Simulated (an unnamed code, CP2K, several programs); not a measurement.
Energy against volume for CuTlS2, ordered on the wurtzite lattice (P3m1) with 4 atoms a cell, at fixed shape and fractional coordinates, computed by several methods (PBE and r2SCAN, where shown, with plane waves in the unnamed code); the cell shown is that of r2SCAN. With free coordinates or axes held, a curve is too stiff, and on another method's shape its minimum isn't the method's own volume. The symmetry is P3m1 (No. 156, trigonal); conventional cell a = 3.933 Å, c = 6.647 Å, 22.26 Å³ an atom. Around Cu lie 4 S at 2.31–2.33 Å; around Tl lie 4 S at 2.52–2.62 Å; around S lie 1 Cu at 2.31 Å and 3 Tl at 2.62 Å; around S lie 3 Cu at 2.33 Å and 1 Tl at 2.52 Å. Note: simulated data, non-magnetic, for a generated structure that need not be the stable one. Energies count from each curve's lowest point; fits are third-order Birch-Murnaghan.

```cif
data_structure
_symmetry_space_group_name_H-M 'P3m1'
_symmetry_Int_Tables_number 156
_cell_length_a 3.9333
_cell_length_b 3.9333
_cell_length_c 6.6467
_cell_angle_alpha 90.000
_cell_angle_beta 90.000
_cell_angle_gamma 120.000
_cell_volume 89.05
loop_
_atom_site_label
_atom_site_type_symbol
_atom_site_symmetry_multiplicity
_atom_site_Wyckoff_symbol
_atom_site_fract_x
_atom_site_fract_y
_atom_site_fract_z
_atom_site_occupancy
Cu1 Cu 1 b 0.33333 0.66667 0.98394 1
Tl1 Tl 1 c 0.66667 0.33333 0.52814 1
S1 S 1 b 0.33333 0.66667 0.33104 1
S2 S 1 c 0.66667 0.33333 0.90687 1
```

Question: PBE/DZVP (CP2K), on the shape of the cell shown, gives
```csv
V (Å³/atom),E (meV/atom)
19.592,143.19
20.928,52.25
22.264,9.08
23.599,0.00
24.935,15.01
```
What equilibrium volume and bulk modulus follow?

Answer: V₀ = 23.37 Å³ an atom and B₀ = 53 GPa.

r2SCAN, on the shape of its own relaxed cell:

| V (Å³/atom) | E (meV/atom) |
| --- | --- |
| 20.928 | 18.00 |
| 21.596 | 4.23 |
| 22.264 | 0.00 |
| 22.932 | 3.81 |
| 23.599 | 14.40 |

V₀ = 22.26 Å³ an atom and B₀ = 64 GPa.

Question: PBE, on the shape of its own relaxed cell, gives

| V (Å³/atom) | E (meV/atom) |
| --- | --- |
| 21.606 | 16.81 |
| 22.296 | 4.07 |
| 22.986 | 0.00 |
| 23.675 | 3.18 |
| 24.365 | 12.46 |

What equilibrium volume and bulk modulus follow?

Answer: V₀ = 23.01 Å³ an atom and B₀ = 56 GPa.

PBE/SZV (CP2K), on the shape of the cell shown:
```csv
V (Å³/atom),E (meV/atom)
19.592,218.34
20.928,87.15
22.264,20.12
23.599,0.00
24.935,13.88
```
V₀ = 23.65 Å³ an atom and B₀ = 71 GPa.

light PBE (260 eV and a coarse mesh), on the shape of the cell shown:
```tsv
V (Å³/atom)	E (meV/atom)
20.483	74.69
21.373	37.30
22.264	13.29
23.154	0.00
24.045	11.16
24.935	24.88
```
The points scatter about the fit by more than 0.3 meV an atom, since at so low a cutoff the number of plane waves jumps with the volume, so no fit is quoted.

Wall-clock times with 4 atoms in the input, where recorded: PBE single point in the unnamed code (11 runs), 1.3 to 3.2 s each; r2SCAN single point in the unnamed code (5 runs), 7.7 to 9.1 s each. They ran on 2 threads of Arm Neoverse V1. Each time covers all that its run computed. The hosts were shared, and the unnamed code was a development build.
